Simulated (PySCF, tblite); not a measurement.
# C₄H₁₀BrClSi₂: geometry, infrared bands and NMR shifts

What infrared bands and NMR shifts should C₄H₁₀BrClSi₂ (`Cl[C@@H]1[SiH2]CC[C@H]1[SiH2]Br`) show?

Computed with tblite 0.8.0 and PySCF 2.14.0, with density-fitted response routines of our own, on a single molecule in the gas phase. Atoms are numbered from 0 throughout.

### Step 1. Starting geometry

18 atoms, charge 0, multiplicity 1; geometry from: force field or distance geometry start.

Bonds of the start (Å): Cl0–C1 1.79, C1–Si2 1.90, Si2–C3 1.92, C3–C4 1.54, C4–C5 1.55, C5–Si6 1.89, Si6–Br7 2.22, C5–C1 1.56, C1–H8 1.09, Si2–H9 1.49, Si2–H10 1.49, C3–H11 1.11, C3–H12 1.08, C4–H13 1.11, C4–H14 1.09, C5–H15 1.11, Si6–H16 1.49, Si6–H17 1.49.

### Step 2. Geometry optimisation with GFN2-xTB

The job: settings as JSON, then the geometry in Å.

```
{"job": {"kind": "relax", "xc": "GFN2-xTB", "basis": "xTB"}, "charge": 0, "multiplicity": 1}
Cl     0.315500     0.525700     2.781700
C      0.172500     0.763300     1.012200
Si    -1.620300     1.252800     0.609400
C     -1.759000    -0.004100    -0.830800
C     -0.306000    -0.430400    -1.114000
C      0.448200    -0.557500     0.229500
Si     2.282200    -0.995000     0.042200
Br     3.331700     0.616500    -1.059700
H      0.847600     1.574300     0.730200
H     -1.707000     2.647400     0.096000
H     -2.625800     0.940900     1.664900
H     -2.340300    -0.878100    -0.475100
H     -2.250600     0.417000    -1.692900
H      0.173100     0.328700    -1.762900
H     -0.295400    -1.362600    -1.679900
H     -0.004100    -1.400500     0.783200
H      2.922800    -1.164100     1.376000
H      2.406200    -2.267900    -0.721800
```

Command:

```bash
> OMP_NUM_THREADS=1 python probes_run.py task.json out
```

The driver reads the jobs from task.json and runs them one after another.

What it wrote:

```text
step      E/eV     max force
  0    -702.11509    1.029
  1    -702.17519    0.531
  2    -702.21151    0.322
  3    -702.22445    0.325
  4    -702.23995    0.220
  5    -702.24844    0.247
  6    -702.25675    0.235
  7    -702.26350    0.203
  8    -702.26915    0.146
  9    -702.27244    0.110
 10    -702.27420    0.085
 11    -702.27529    0.074
 12    -702.27624    0.072
 13    -702.27712    0.065
 14    -702.27789    0.072
 15    -702.27863    0.075
 16    -702.27941    0.065
 17    -702.28019    0.064
 18    -702.28085    0.052
 19    -702.28139    0.056
 20    -702.28188    0.052
 21    -702.28236    0.053
 22    -702.28279    0.049
 23    -702.28307    0.031
 24    -702.28322    0.029
 25    -702.28333    0.031
 26    -702.28344    0.034
 27    -702.28357    0.027
 28    -702.28369    0.022
 29    -702.28377    0.022
 30    -702.28384    0.027
 31    -702.28392    0.028
 32    -702.28401    0.028
 33    -702.28407    0.015
 34    -702.28411    0.014
 35    -702.28414    0.014
 36    -702.28419    0.022
 37    -702.28425    0.024
 38    -702.28431    0.019
 39    -702.28436    0.016
 40    -702.28443    0.021
 41    -702.28452    0.024
 42    -702.28462    0.027
 43    -702.28471    0.023
 44    -702.28479    0.023
 45    -702.28487    0.028
 46    -702.28497    0.033
 47    -702.28509    0.033
 48    -702.28517    0.021
 49    -702.28521    0.011
 50    -702.28524    0.017
 51    -702.28527    0.018
 52    -702.28531    0.019
 53    -702.28535    0.014
 54    -702.28539    0.013
 55    -702.28544    0.016
 56    -702.28548    0.017
 57    -702.28551    0.016
 58    -702.28554    0.014
 59    -702.28558    0.015
 60    -702.28562    0.018
 61    -702.28566    0.016
 62    -702.28568    0.010
 63    -702.28570    0.012
 64    -702.28572    0.014
 65    -702.28575    0.018
 66    -702.28578    0.017
 67    -702.28581    0.011
 68    -702.28583    0.010
 69    -702.28584    0.012
 70    -702.28586    0.013
 71    -702.28588    0.010
 72    -702.28590    0.013
 73    -702.28592    0.010
 74    -702.28593    0.008
```

Along the way: (not every step is listed)

| step | energy from step 0 (eV) | largest force (eV/Å) |
| --- | --- | --- |
| 0 | 0.0000 | 1.0288 |
| 1 | -0.0601 | 0.5311 |
| 2 | -0.0964 | 0.3216 |
| 3 | -0.1094 | 0.3250 |
| 4 | -0.1249 | 0.2202 |
| 5 | -0.1333 | 0.2466 |
| 6 | -0.1417 | 0.2349 |
| 7 | -0.1484 | 0.2026 |
| 8 | -0.1541 | 0.1462 |
| 14 | -0.1628 | 0.0723 |
| 20 | -0.1668 | 0.0516 |
| 26 | -0.1684 | 0.0336 |
| 32 | -0.1689 | 0.0282 |
| 38 | -0.1692 | 0.0186 |
| 44 | -0.1697 | 0.0226 |
| 50 | -0.1702 | 0.0168 |
| 56 | -0.1704 | 0.0174 |
| 62 | -0.1706 | 0.0100 |
| 68 | -0.1707 | 0.0105 |
| 69 | -0.1707 | 0.0121 |
| 70 | -0.1708 | 0.0130 |
| 71 | -0.1708 | 0.0100 |
| 72 | -0.1708 | 0.0131 |
| 73 | -0.1708 | 0.0104 |
| 74 | -0.1708 | 0.0079 |

Distances of close pairs at the start and the end, largest changes first:

| bond | before (Å) | after (Å) | change (Å) |
| --- | --- | --- | --- |
| Si6–H16 | 1.489 | 1.451 | -0.038 |
| Si6–H17 | 1.490 | 1.457 | -0.033 |
| C1–C5 | 1.560 | 1.528 | -0.032 |
| Si2–H10 | 1.491 | 1.460 | -0.030 |
| Si2–H9 | 1.489 | 1.460 | -0.028 |
| C1–Si2 | 1.902 | 1.924 | +0.022 |
| C3–H11 | 1.108 | 1.091 | -0.017 |
| C4–C5 | 1.546 | 1.531 | -0.015 |

The next job starts from the end point, and lists it.

### Step 3. Harmonic vibrations with GFN2-xTB

The job: settings as JSON, then the geometry in Å.

```
{"job": {"kind": "ir", "xc": "GFN2-xTB", "basis": "xTB"}, "charge": 0, "multiplicity": 1}
Cl     0.485579     0.531474     2.739276
C      0.161054     0.741952     0.991213
Si    -1.657051     1.233165     0.597902
C     -1.752838     0.016158    -0.866408
C     -0.303990    -0.425066    -1.111261
C      0.396726    -0.568902     0.242716
Si     2.235363    -1.029730     0.114381
Br     3.197189     0.563243    -1.098812
H      0.865132     1.509122     0.659675
H     -1.742107     2.640892     0.219281
H     -2.533499     0.883726     1.712521
H     -2.360021    -0.851754    -0.604842
H     -2.183826     0.438153    -1.772074
H      0.205903     0.337514    -1.706004
H     -0.266434    -1.364162    -1.668763
H     -0.114142    -1.363015     0.799406
H      2.931415    -1.029943     1.387959
H      2.426788    -2.256508    -0.647824
```

What it wrote:

```text
mode    cm-1     km/mol
  1      31.2      4.13
  2      53.4      3.12
  3      79.6      2.11
  4     134.8      7.78
  5     173.8      1.29
  6     210.1      2.75
  7     270.2      0.15
  8     322.6      0.37
  9     376.1     11.81
 10     413.3      8.69
 11     448.9      6.69
 12     474.7     57.06
 13     481.9     68.25
 14     518.8     15.31
 15     583.4      4.37
 16     651.0    176.37
 17     663.2    133.62
 18     692.0    231.38
 19     720.4     88.04
 20     756.7    275.90
 21     759.3    140.93
 22     768.7    169.87
 23     803.8     87.87
 24     833.3    111.22
 25     917.0     30.43
 26     994.9      5.98
 27    1045.2      1.51
 28    1086.3     11.73
 29    1124.8      8.81
 30    1146.0     29.61
 31    1170.9     20.72
 32    1193.4     26.49
 33    1255.0      5.20
 34    1278.0      0.95
 35    1310.0      3.76
 36    1343.8      1.01
 37    1476.5      2.47
 38    1496.4      0.62
 39    2301.2    358.14
 40    2303.2    132.99
 41    2323.4    314.60
 42    2376.3    180.63
 43    2915.5     20.23
 44    2924.8     22.12
 45    2956.0     27.64
 46    2971.0     32.76
 47    2979.9     46.26
 48    3013.6     22.04
```

Which atoms move in the most intense modes:

| cm⁻¹ | km/mol | atoms |
| --- | --- | --- |
| 651 | 176.4 | H10 50 %, H9 34 % |
| 692 | 231.4 | H17 38 %, H16 26 % |
| 757 | 275.9 | H10 43 %, H9 38 % |
| 759 | 140.9 | H12 19 %, C3 18 %, C5 13 % |
| 769 | 169.9 | H16 43 %, H17 43 % |
| 2301 | 358.1 | H10 53 %, H9 43 % |
| 2323 | 314.6 | H17 95 % |
| 2376 | 180.6 | H16 95 % |

### Step 4. Shielding tensors: PBE0/pcSseg-1

The job, as its differences from that of step 3:

```diff
@@ -1,2 +1,2 @@
-{"job": {"kind": "ir", "xc": "GFN2-xTB", "basis": "xTB"}, "charge": 0, "multiplicity": 1}
+{"job": {"kind": "nmr", "xc": "PBE0", "basis": "pcSseg-1"}, "charge": 0, "multiplicity": 1}
 Cl     0.485579     0.531474     2.739276
```

With the program's defaults for keys left out, this is: GIAO PBE0/pcSseg-1 NMR shielding, non-relativistic, gas phase.

What it wrote:

```text
coarse grid: 71912 points
cycle   1  E = -3770.5692546052  dE = -4.504e-01  |g| = 7.675e-01  |ddm| = 4.000e+00
cycle   2  E = -3770.5674957772  dE =  1.759e-03  |g| = 5.125e-01  |ddm| = 8.074e-01
cycle   3  E = -3770.6094035624  dE = -4.191e-02  |g| = 1.736e-01  |ddm| = 5.683e-01
cycle   4  E = -3770.6169469802  dE = -7.543e-03  |g| = 3.520e-02  |ddm| = 1.918e-01
cycle   5  E = -3770.6171756058  dE = -2.286e-04  |g| = 8.273e-03  |ddm| = 4.354e-02
cycle   6  E = -3770.6171905094  dE = -1.490e-05  |g| = 2.897e-03  |ddm| = 1.141e-02
cycle   7  E = -3770.6171924867  dE = -1.977e-06  |g| = 7.058e-04  |ddm| = 3.478e-03
final grid: 147224 points
cycle   8  E = -3770.6172391948  dE =  2.546e-08  |g| = 9.837e-04  |ddm| = 2.902e-03
cycle   9  E = -3770.6172388755  dE =  3.193e-07  |g| = 1.489e-03  |ddm| = 2.501e-03
cycle  10  E = -3770.6172394438  dE = -5.683e-07  |g| = 1.117e-04  |ddm| = 1.515e-03
cycle  11  E = -3770.6172394469  dE = -3.107e-09  |g| = 1.072e-05  |ddm| = 1.439e-04
cycle  12  E = -3770.6172394469  dE = -2.547e-11  |g| = 5.416e-06  |ddm| = 1.841e-05
converged SCF energy = -3770.6172394469

GIAO shielding tensors (ppm)
atom      isotropic    diamagn.    paramagn.     s11        s22        s33       span
  0 Cl     838.810    1147.065    -308.255    658.126    804.318   1053.986    395.860
  1 C      140.390     250.464    -110.074    103.806    137.002    180.362     76.557
  2 Si     368.932     879.357    -510.425    317.076    371.373    418.346    101.270
  3 C      175.225     251.115     -75.890    156.039    169.758    199.879     43.841
  4 C      156.209     248.610     -92.401    128.759    166.376    173.493     44.734
  5 C      143.750     253.415    -109.665    123.351    143.104    164.797     41.446
  6 Si     360.882     877.877    -516.995    303.040    378.542    401.063     98.023
  7 Br    2865.865    3125.779    -259.914   2773.275   2876.656   2947.664    174.389
  8 H       28.009      31.460      -3.451     24.679     27.013     32.334      7.655
  9 H       27.286      28.593      -1.307     23.875     24.647     33.336      9.462
 10 H       27.430      28.652      -1.222     23.535     25.661     33.095      9.560
 11 H       30.569      30.164       0.405     25.851     27.468     38.387     12.536
 12 H       30.585      29.246       1.339     25.242     27.359     39.154     13.912
 13 H       30.133      32.368      -2.236     23.286     31.367     35.745     12.459
 14 H       29.640      31.372      -1.732     22.858     29.153     36.908     14.051
 15 H       30.503      33.002      -2.500     27.808     29.229     34.471      6.662
 16 H       26.128      27.578      -1.450     21.417     25.188     31.779     10.363
 17 H       26.531      27.877      -1.347     21.430     24.804     33.358     11.928
```

Wall time 45 s (1 thread of Arm Neoverse V2, shared host); peak memory 1.1 GiB.

The references, computed at this level on geometries of the same kind, shield at (ppm): ¹H TMS 31.72, ¹³C TMS 186.9, ²⁹Si TMS 349.2, ³⁵Cl HCl 950, ⁷⁹Br HBr 2622. Their shielding less the atom's gives the shift. The references are single molecules in the gas phase.

| atoms | environment | σ (ppm) | δ (ppm) | δ scaled to CDCl3 |
| --- | --- | --- | --- | --- |
| C1 | sp3 CH bonded to Cl and Si | 140.4 | 46.5 | 43.5 |
| C5 | sp3 CH bonded to Si | 143.8 | 43.2 | 40.2 |
| C4 | sp3 CH2 in a ring | 156.2 | 30.7 | 28.1 |
| C3 | sp3 CH2 bonded to Si | 175.2 | 11.7 | 9.5 |
| H16 | hydrogen on a silicon bonded to C, Br | 26.13 | 5.59 | – |
| H17 | hydrogen on a silicon bonded to C, Br | 26.53 | 5.19 | – |
| H9 | hydrogen on a silicon bonded to 2 C, in a 5-membered ring | 27.29 | 4.43 | – |
| H10 | hydrogen on a silicon bonded to 2 C, in a 5-membered ring | 27.43 | 4.29 | – |
| H8 | hydrogen on an sp3 CH bonded to Cl and Si | 28.01 | 3.71 | 3.60 |
| H14 | hydrogen on an sp3 CH2 in a ring | 29.64 | 2.08 | 2.06 |
| H13 | hydrogen on an sp3 CH2 in a ring | 30.13 | 1.58 | 1.60 |
| H15 | hydrogen on an sp3 CH bonded to Si | 30.50 | 1.21 | 1.25 |
| H11 | hydrogen on an sp3 CH2 bonded to Si | 30.57 | 1.15 | 1.19 |
| H12 | hydrogen on an sp3 CH2 bonded to Si | 30.59 | 1.13 | 1.17 |
| Cl0 | chlorine bonded to C | 839 | 111 | – |
| Si6 | silicon bonded to C, Br, 2 H | 360.9 | -11.7 | – |
| Si2 | silicon bonded to 2 C, 2 H, in a 5-membered ring | 368.9 | -19.8 | – |
| Br7 | bromine bonded to Si | 2866 | -244 | – |

The scaled column applies a straight-line fit of computed shieldings to shifts measured in CDCl3, with any fitted terms for Cl, Br or S neighbours (root-mean-square error 0.16 ppm for H, 1.9 ppm for C).

Charges from the same density, by scheme (e):

| atoms | Mulliken | IAO | Hirshfeld | ESP fit |
| --- | --- | --- | --- | --- |
| Cl0 | -0.12 | -0.12 | -0.06 | -0.13 |
| C1 | -0.48 | -0.36 | -0.08 | -0.39 |
| Si2 | 0.74 | 0.75 | 0.34 | 0.47 |
| C3 | -0.50 | -0.54 | -0.16 | -0.32 |
| C4 | -0.19 | -0.25 | -0.07 | -0.04 |
| C5 | -0.51 | -0.38 | -0.12 | -0.05 |
| Si6 | 0.77 | 0.72 | 0.33 | 0.07 |
| Br7 | -0.38 | -0.28 | -0.11 | -0.15 |

Mayer bond orders: Cl0–C1 0.99, C1–Si2 0.80, Si2–C3 0.92, C3–C4 1.03, C4–C5 1.00, C5–Si6 0.87, Si6–Br7 0.90, C5–C1 0.96.

Ring of atoms C1, Si2, C3, C4, C5: NICS(0) -5.3, NICS(1) -4.1, NICS(1)zz -1.3 ppm (means of both faces).

### Step 5. Results

| quantity | value |
| --- | --- |
| strongest single infrared mode (GFN2-xTB) | 2301 cm⁻¹, 358 km/mol |
| zero-point energy (GFN2-xTB) | 78.8 kcal/mol |
| ¹³C shifts against TMS (PBE0/pcSseg-1) | 46.5, 43.2, 30.7, 11.7 ppm |
| ¹H shifts against TMS (PBE0/pcSseg-1) | 5.59, 5.19, 4.43, 4.29, 3.71, 2.08, 1.58, 1.21, 1.15, 1.13 ppm |
| ³⁵Cl shifts against HCl (PBE0/pcSseg-1) | 111 ppm |
| ²⁹Si shifts against TMS (PBE0/pcSseg-1) | -11.7, -19.8 ppm |
| ⁷⁹Br shifts against HBr (PBE0/pcSseg-1) | -244 ppm |

**Reading.** Relaxing lowered the energy by 0.171 eV in 74 steps; the close pair that moved most is Si6–H16, from 1.489 to 1.451 Å. All 48 modes are real, so the xTB geometry is a minimum. GFN2-xTB is a fitted tight-binding method: band positions and strengths are rough. Its intensities can rank the bands wrongly. The most deshielded carbon is C1 (sp3 CH bonded to Cl and Si), at 46.5 ppm: pulled downfield by the heteroatom. At PBE0/pcSseg-1: Shielding is most anisotropic at Cl0 (span 396 ppm, paramagnetic term -308 ppm). Spin-orbit coupling is left out, which matters for shieldings and couplings at and beside the heavy atoms.
